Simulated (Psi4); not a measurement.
# UCCSD(T)/def2-SVP (sweep point 4) run of CH4As (SMILES C[AsH]), part 2 of 2

Psi4 1.11. Earlier steps stand in the parts before.

## (3) The singlet anion at the same level

Contents of input.in:

```
memory 1600 mb

molecule molecule1 {
  -1 1
  C      0.022300    -0.363400    -0.429300
  As     0.319400     0.121300     1.453800
  H     -1.034100    -0.264500    -0.684500
  H      0.333200    -1.396000    -0.584800
  H      0.601600     0.288500    -1.085200
  H     -0.200200     1.550100     1.283800
  symmetry c1
}

set {
  puream true
  scf_type pk
  num_frozen_docc 10
}

E = energy('ccsd(t)/def2-SVP')
print_variables()
```

Started as:

```bash
psi4 input.in input.out -n 1
```

input.out:

```text
Psi4 1.11 release

   => Loading Basis Set <=

    Name: DEF2-SVP
    Role: ORBITAL
    Keyword: BASIS

         ---------------------------------------------------------
                                   SCF
                              RHF Reference
                        1 Threads,   1525 MiB Core
         ---------------------------------------------------------

  ==> Geometry <==

    Molecular point group: c1
    Full point group: C1

    Geometry (in Angstrom), charge = -1, multiplicity = 1:

       Center              X                  Y                   Z               Mass
    ------------   -----------------  -----------------  -----------------  -----------------
         C           -0.240426258330    -0.417347519492    -1.558349671963    12.000000000000
         AS           0.056673741670     0.067352480508     0.324750328037    74.921594570000
         H           -1.296826258330    -0.318447519492    -1.813549671963     1.007825032230
         H            0.070473741670    -1.449947519492    -1.713849671963     1.007825032230
         H            0.338873741670     0.234552480508    -2.214249671963     1.007825032230
         H           -0.462926258330     1.496152480508     0.154750328037     1.007825032230

  Running in c1 symmetry.

  Rotational constants: A =      3.07099  B =      0.31042  C =      0.29769 [cm^-1]
  Rotational constants: A =  92065.88718  B =   9306.21245  C =   8924.47933 [MHz]
  Nuclear repulsion =   96.581979189143951

  Charge       = -1
  Multiplicity = 1
  Electrons    = 44
  Nalpha       = 22
  Nbeta        = 22

  ==> Algorithm <==

  SCF Algorithm Type is PK.
  DIIS enabled.
  MOM disabled.
  Fractional occupation disabled.
  Guess Type is SAD.
  Energy threshold   = 1.00e-08
  Density threshold  = 1.00e-08
  Integral threshold = 1.00e-12

  ==> Primary Basis <==

  Basis Set: DEF2-SVP
    Blend: DEF2-SVP
    Number of shells: 30
    Number of basis functions: 66
    Number of Cartesian functions: 70
    Spherical Harmonics?: true
    Max angular momentum: 2

  ==> Integral Setup <==

  Using in-core PK algorithm.
   Calculation information:
      Number of atoms:                   6
      Number of AO shells:              30
      Number of primitives:             62
      Number of atomic orbitals:        70
      Number of basis functions:        66

      Integral cutoff                 1.00e-12
      Number of threads:                 1

  Performing in-core PK
  Using 4890732 doubles for integral storage.
  We computed 106559 shell quartets total.
  Whereas there are 108345 unique shell quartets.

  ==> DiskJK: Disk-Based J/K Matrices <==

    J tasked:                  Yes
    K tasked:                  Yes
    wK tasked:                  No
    Memory [MiB]:             1144
    Schwarz Cutoff:          1E-12

  Minimum eigenvalue in the overlap matrix is 9.6828155776E-03.
  Reciprocal condition number of the overlap matrix is 1.9103569486E-03.
    Using symmetric orthogonalization.

  ==> Pre-Iterations <==

  SCF Guess: Superposition of Atomic Densities via on-the-fly atomic UHF (no occupation information).

   -------------------------
    Irrep   Nso     Nmo
   -------------------------
     A         66      66
   -------------------------
    Total      66      66
   -------------------------

  ==> Iterations <==

                        Total Energy        Delta E     RMS |[F,P]|

   @RHF iter SAD: -2269.83140493015026   -2.26983e+03   0.00000e+00
   @RHF iter   1: -2273.02122853621267   -3.18982e+00   3.02123e-02 ADIIS/DIIS
   @RHF iter   2: -2273.70245746786668   -6.81229e-01   2.18779e-02 ADIIS/DIIS
   @RHF iter   3: -2274.04224604523824   -3.39789e-01   1.83500e-03 ADIIS/DIIS
   @RHF iter   4: -2274.04560568615398   -3.35964e-03   2.23320e-04 ADIIS/DIIS
   @RHF iter   5: -2274.04583404776076   -2.28362e-04   5.77481e-05 DIIS
   @RHF iter   6: -2274.04585802018482   -2.39724e-05   2.13716e-05 DIIS
   @RHF iter   7: -2274.04586023449019   -2.21431e-06   5.05733e-06 DIIS
   @RHF iter   8: -2274.04586041283801   -1.78348e-07   1.45019e-06 DIIS
   @RHF iter   9: -2274.04586042712617   -1.42882e-08   3.17254e-07 DIIS
   @RHF iter  10: -2274.04586042789015   -7.63976e-10   5.91757e-08 DIIS
   @RHF iter  11: -2274.04586042792380   -3.36513e-11   1.53852e-08 DIIS
   @RHF iter  12: -2274.04586042792425   -4.54747e-13   3.64390e-09 DIIS
  Energy and wave function converged.

  ==> Post-Iterations <==

    Orbital Energies [Eh]
    ---------------------

    Doubly Occupied:

       1A   -432.228187     2A    -55.975046     3A    -49.835092
       4A    -49.834577     5A    -49.833791     6A    -11.024216
       7A     -7.710370     8A     -5.570744     9A     -5.567762
      10A     -5.562013    11A     -1.805116    12A     -1.802613
      13A     -1.796020    14A     -1.792748    15A     -1.792207
      16A     -0.734329    17A     -0.482761    18A     -0.365460
      19A     -0.358590    20A     -0.218257    21A     -0.125014
      22A     -0.008259

    Virtual:

      23A      0.345987    24A      0.415579    25A      0.430921
      26A      0.434694    27A      0.462741    28A      0.630222
      29A      0.733571    30A      0.775808    31A      0.780883
      32A      0.817296    33A      0.886467    34A      0.914438
      35A      0.951341    36A      1.011303    37A      1.016555
      38A      1.041750    39A      1.066857    40A      1.121036
      41A      1.124544    42A      1.184436    43A      1.315043
      44A      1.402810    45A      1.699759    46A      1.701852
      47A      1.995661    48A      2.072086    49A      2.091011
      50A      2.218030    51A      2.220152    52A      2.285130
      53A      2.419130    54A      2.463160    55A      2.544367
      56A      2.727346    57A      2.948807    58A      2.956498
      59A      3.237650    60A      3.462324    61A      3.466379
      62A      3.472874    63A      3.531862    64A      3.548088
      65A      3.586184    66A      3.702827

    Final Occupation by Irrep:
              A
    DOCC [    22 ]
    NA   [    22 ]
    NB   [    22 ]

  @RHF Final Energy: -2274.04586042792425

   => Energetics <=

    Nuclear Repulsion Energy =             96.5819791891439507
    One-Electron Energy =               -3372.4093337649937894
    Two-Electron Energy =                1001.7814941479255140
    Total Energy =                      -2274.0458604279242536

Computation Completed

Properties will be evaluated at   0.000000,   0.000000,   0.000000 [a0]

Properties computed using the SCF density matrix

 Multipole Moments:

 ------------------------------------------------------------------------------------
     Multipole            Electronic (a.u.)      Nuclear  (a.u.)        Total (a.u.)
 ------------------------------------------------------------------------------------

 L = 1.  Multiply by 2.5417464519 to convert [e a0] to [Debye]
 Dipole X            :          1.7017771           -1.7437053           -0.0419282
 Dipole Y            :          0.4222514           -0.6030935           -0.1808421
 Dipole Z            :          7.5553938           -7.9750900           -0.4196962
 Magnitude           :                                                    0.4589191

 ------------------------------------------------------------------------------------

	total time  =          3 seconds =       0.05 minutes
 MINTS: Wrapper to libmints.

   Calculation information:
      Number of threads:                 1
      Number of atoms:                   6
      Number of AO shells:              30
      Number of SO shells:              30
      Number of primitives:             62
      Number of atomic orbitals:        70
      Number of basis functions:        66

      Number of irreps:                  1
      Integral cutoff                 1.00e-12
      Number of functions per irrep: [  66 ]

 OEINTS: Overlap, kinetic, potential, dipole, and quadrupole integrals
         stored in file 35.

      Computing two-electron integrals...done
      Computed 2266032 non-zero two-electron integrals.
        Stored in file 33.

	Wfn Parameters:
	--------------------
	Wavefunction         = CCSD_T
	Number of irreps     = 1
	Number of MOs        = 66
	Number of active MOs = 56
	AO-Basis             = NONE
	Semicanonical        = false
	Reference            = RHF
	Print Level          = 1

	IRREP	# MOs	# FZDC	# DOCC	# SOCC	# VIRT	# FZVR
	-----	-----	------	------	------	------	------
	 A	   66	    10	    12	    0	    44	    0
	Transforming integrals...
	IWL integrals will be deleted.
	(OO|OO)...
	Presorting SO-basis two-electron integrals.
	Sorting File: SO Ints (nn|nn) nbuckets = 1
	Constructing frozen core operators
	Starting first half-transformation.
	Sorting half-transformed integrals.
	First half integral transformation complete.
	Starting second half-transformation.
	Two-electron integral transformation complete.
	(OO|OV)...
	Starting second half-transformation.
	Two-electron integral transformation complete.
	(OO|VV)...
	Starting second half-transformation.
	Two-electron integral transformation complete.
	(OV|OO)...
	Starting first half-transformation.
	Sorting half-transformed integrals.
	First half integral transformation complete.
	Starting second half-transformation.
	Two-electron integral transformation complete.
	(OV|OV)...
	Starting second half-transformation.
	Two-electron integral transformation complete.
	(OV|VV)...
	Starting second half-transformation.
	Two-electron integral transformation complete.
	(VV|OO)...
	Starting first half-transformation.
	Sorting half-transformed integrals.
	First half integral transformation complete.
	Starting second half-transformation.
	Two-electron integral transformation complete.
	(VV|OV)...
	Starting second half-transformation.
	Two-electron integral transformation complete.
	(VV|VV)...
	Starting second half-transformation.
	Two-electron integral transformation complete.
	Frozen core energy     =  -2210.98593499059825

	Size of irrep 0 of <ab|cd> integrals:      3.748 (MW) /     29.985 (MB)
	Total:                                     3.748 (MW) /     29.985 (MB)

	Size of irrep 0 of <ia|bc> integrals:      1.022 (MW) /      8.178 (MB)
	Total:                                     1.022 (MW) /      8.178 (MB)

	Size of irrep 0 of tijab amplitudes:       0.279 (MW) /      2.230 (MB)
	Total:                                     0.279 (MW) /      2.230 (MB)

	Nuclear Rep. energy          =     96.58197918914395
	SCF energy                   =  -2274.04586042792425
	One-electron energy          =   -296.72106088764531
	Two-electron energy          =    137.07915626117276
	Reference energy             =  -2274.04586042792698

	total time  =          4 seconds =       0.07 minutes
            **************************
            *                        *
            *        CCENERGY        *
            *                        *
            **************************

    Nuclear Rep. energy (wfn)     =   96.581979189143951
    SCF energy          (wfn)     = -2274.045860427924254
    Reference energy    (file100) = -2274.045860427926982

    Input parameters:
    -----------------
    Wave function   =     CCSD_T
    Reference wfn   =     RHF
    Brueckner       =     No
    Memory (Mbytes) =     1600.0
    Maxiter         =     50
    R_Convergence   =     1.0e-07
    E_Convergence   =     1.0e-06
    Restart         =     Yes
    DIIS            =     Yes
    AO Basis        =     NONE
    ABCD            =     NEW
    Cache Level     =     2
    Cache Type      =     LOW
    Print Level     =     1
    Num. of threads =     1
    # Amps to Print =     10
    Print MP2 Amps? =     No
    Analyze T2 Amps =     No
    Print Pair Ener =     No
    Local CC        =     No
    SCS-MP2         =     False
    SCSN-MP2        =     False
    SCS-CCSD        =     False

MP2 correlation energy -0.3901444328155462
                Solving CC Amplitude Equations
                ------------------------------
  Iter             Energy              RMS        T1Diag      D1Diag    New D1Diag    D2Diag
  ----     ---------------------    ---------   ----------  ----------  ----------   --------
     0        -0.390144432815546    0.000e+00    0.000000    0.000000    0.000000    0.130319
     1        -0.400780024926588    5.965e-02    0.006263    0.016151    0.016151    0.142639
     2        -0.413415859607528    1.946e-02    0.006946    0.018877    0.018877    0.151367
     3        -0.413727691275394    5.971e-03    0.007612    0.020919    0.020919    0.153889
     4        -0.413844009964450    1.656e-03    0.007723    0.021512    0.021512    0.154576
     5        -0.413854471756476    4.391e-04    0.007754    0.021698    0.021698    0.154721
     6        -0.413850970814300    1.415e-04    0.007766    0.021778    0.021778    0.154739
     7        -0.413851494296976    4.007e-05    0.007769    0.021800    0.021800    0.154744
     8        -0.413851510585542    1.318e-05    0.007770    0.021807    0.021807    0.154746
     9        -0.413851273264523    3.839e-06    0.007770    0.021808    0.021808    0.154746
    10        -0.413851274282317    1.123e-06    0.007770    0.021808    0.021808    0.154746
    11        -0.413851286996025    3.099e-07    0.007770    0.021808    0.021808    0.154746
    12        -0.413851302412708    1.073e-07    0.007770    0.021808    0.021808    0.154746
    13        -0.413851301131381    3.367e-08    0.007770    0.021808    0.021808    0.154746

    Iterations converged.

    Largest TIA Amplitudes:
             10  19         0.0123605472
              9  21         0.0101631104
              9   1         0.0101243909
              9   0        -0.0086271707
             11  10        -0.0074912472
             11   8         0.0074052435
             10   5         0.0070584776
              9   4        -0.0068659657
              8  18         0.0067817989
              7  17         0.0065115924

    Largest TIjAb Amplitudes:
     10  10   1   1        -0.0422313764
     11  11  10  10        -0.0394882932
     11  11   5   5        -0.0386136706
     11  11  11  11        -0.0372754201
     10  10   4   4        -0.0371538488
      9   9   4   4        -0.0312247762
      8   8   3   3        -0.0312016911
      8   8  18  18        -0.0311081220
      9   9   1   1        -0.0298977488
      7   7   2   2        -0.0294437465

    SCF energy       (wfn)                    = -2274.045860427924254
    Reference energy (file100)                = -2274.045860427926982

    Opposite-spin MP2 correlation energy      =   -0.286708088637037
    Same-spin MP2 correlation energy          =   -0.103436344178510
    Singles MP2 correlation energy            =   -0.000000000000000
    MP2 correlation energy                    =   -0.390144432815546
      * MP2 total energy                      = -2274.436004860742742

    Opposite-spin CCSD correlation energy     =   -0.318478361851230
    Same-spin CCSD correlation energy         =   -0.095372939280150
    Singles CCSD correlation energy           =    0.000000000000000
    CCSD correlation energy                   =   -0.413851301131381
      * CCSD total energy                     = -2274.459711729058199

            **************************
            *                        *
            *        CCTRIPLES       *
            *                        *
            **************************

    Wave function   =    CCSD_T
    Reference wfn   =      RHF

    Nuclear Rep. energy (wfn)                =   96.581979189143951
    SCF energy          (wfn)                = -2274.045860427924254
    Reference energy    (file100)            = -2274.045860427926982
    CCSD energy         (file100)            =   -0.413851301131381
    Total CCSD energy   (file100)            = -2274.459711729058199

    Number of ijk index combinations:              364
    Approx. words needed per explicit thread:          340736
    Number of threads for explicit ijk threading:    1

    MKL num_threads set to 1 for explicit threading.

    (T) energy                                =   -0.011159113417662
      * CCSD(T) total energy                  = -2274.470870842475961

  Variable Map:
  ----------------------------------------------------------------------------
  "(T) CORRECTION ENERGY"                 =>      -0.011159113418
  "CC D1 DIAGNOSTIC"                      =>       0.021807928904
  "CC D2 DIAGNOSTIC"                      =>       0.154745584499
  "CC NEW D1 DIAGNOSTIC"                  =>       0.021807928904
  "CC T1 DIAGNOSTIC"                      =>       0.007769675281
  "CCSD CORRELATION ENERGY"               =>      -0.413851301131
  "CCSD DOUBLES ENERGY"                   =>      -0.413851301131
  "CCSD ITERATIONS"                       =>      13.000000000000
  "CCSD OPPOSITE-SPIN CORRELATION ENERGY" =>      -0.318478361851
  "CCSD SAME-SPIN CORRELATION ENERGY"     =>      -0.095372939280
  "CCSD SINGLES ENERGY"                   =>       0.000000000000
  "CCSD TOTAL ENERGY"                     =>   -2274.459711729058
  "CCSD(T) CORRELATION ENERGY"            =>      -0.425010414549
  "CCSD(T) TOTAL ENERGY"                  =>   -2274.470870842476
  "CURRENT CORRELATION ENERGY"            =>      -0.425010414549
  "CURRENT ENERGY"                        =>   -2274.470870842476
  "CURRENT REFERENCE ENERGY"              =>   -2274.045860427924
  "DD SOLVATION ENERGY"                   =>       0.000000000000
  "HF KINETIC ENERGY"                     =>    2273.820574308660
  "HF POTENTIAL ENERGY"                   =>   -4547.866434736585
  "HF TOTAL ENERGY"                       =>   -2274.045860427924
  "HF VIRIAL RATIO"                       =>       2.000099078231
  "MP2 CORRELATION ENERGY"                =>      -0.390144432816
  "MP2 DOUBLES ENERGY"                    =>      -0.390144432816
  "MP2 OPPOSITE-SPIN CORRELATION ENERGY"  =>      -0.286708088637
  "MP2 SAME-SPIN CORRELATION ENERGY"      =>      -0.103436344179
  "MP2 SINGLES ENERGY"                    =>      -0.000000000000
  "MP2 TOTAL ENERGY"                      =>   -2274.436004860743
  "NUCLEAR REPULSION ENERGY"              =>      96.581979189144
  "ONE-ELECTRON ENERGY"                   =>   -3372.409333764994
  "PCM POLARIZATION ENERGY"               =>       0.000000000000
  "PE ENERGY"                             =>       0.000000000000
  "SCF ITERATION ENERGY"                  =>   -2274.045860427924
  "SCF ITERATIONS"                        =>      12.000000000000
  "SCF TOTAL ENERGY"                      =>   -2274.045860427924
  "TWO-ELECTRON ENERGY"                   =>    1001.781494147926

  Array Variable Map:
  ----------------------------------------------------------------------------
  "CURRENT DIPOLE"                        =>      -0.041928193178 ... -0.419696205876 1 by 3
  "SCF DIPOLE"                            =>      -0.041928193178 ... -0.419696205876 1 by 3
  "SCF TOTAL ENERGIES"                    =>   -2269.831404930150 ... -2274.045860427924 1 by 13

    Psi4 run time: 0:00:31.86
```

Run time: 36 s. Hardware: 1 thread of Intel Xeon at 2.50GHz (Skylake/Cascade Lake), shared host; peak memory 0.31 GiB.

## (4) Outcome

This closing draws on all 2 parts.

At UCCSD(T)/def2-SVP (sweep point 4), 10 core orbitals frozen:

```
                                                                 quantity           value
                                              doublet CH4As: total energy  -2274.47181 Eh
doublet CH4As: HOMO energy (Hartree–Fock orbitals) (highest over α and β)        -9.11 eV
 doublet CH4As: LUMO energy (Hartree–Fock orbitals) (lowest over α and β)         1.51 eV
              doublet CH4As: correlation energy (10 core orbitals frozen)      -401.2 mEh
                                            doublet CH4As: (T) correction      -10.42 mEh
                         doublet CH4As: ⟨S²⟩ of the reference determinant           0.764
                                             doublet CH4As: T1 diagnostic           0.013
                                              singlet anion: total energy  -2274.47087 Eh
                       singlet anion: HOMO energy (Hartree–Fock orbitals)        -0.22 eV
                       singlet anion: LUMO energy (Hartree–Fock orbitals)         9.41 eV
     singlet anion: HOMO–LUMO gap (to an unbound level, set by the basis)         9.64 eV
              singlet anion: correlation energy (10 core orbitals frozen)      -425.0 mEh
                                            singlet anion: (T) correction      -11.16 mEh
                                             singlet anion: T1 diagnostic           0.008
                        vertical electron affinity (to the singlet anion)       -0.025 eV
```

The anion lies 0.03 eV (2.5 kJ/mol) above the neutral: the electron isn't bound at this level, and such a value depends on the basis. Without diffuse functions anions come out too high. The triples (doublet CH4As) make up 2.6 % of the correlation energy. The triples (singlet anion) make up 2.6 % of the correlation energy.
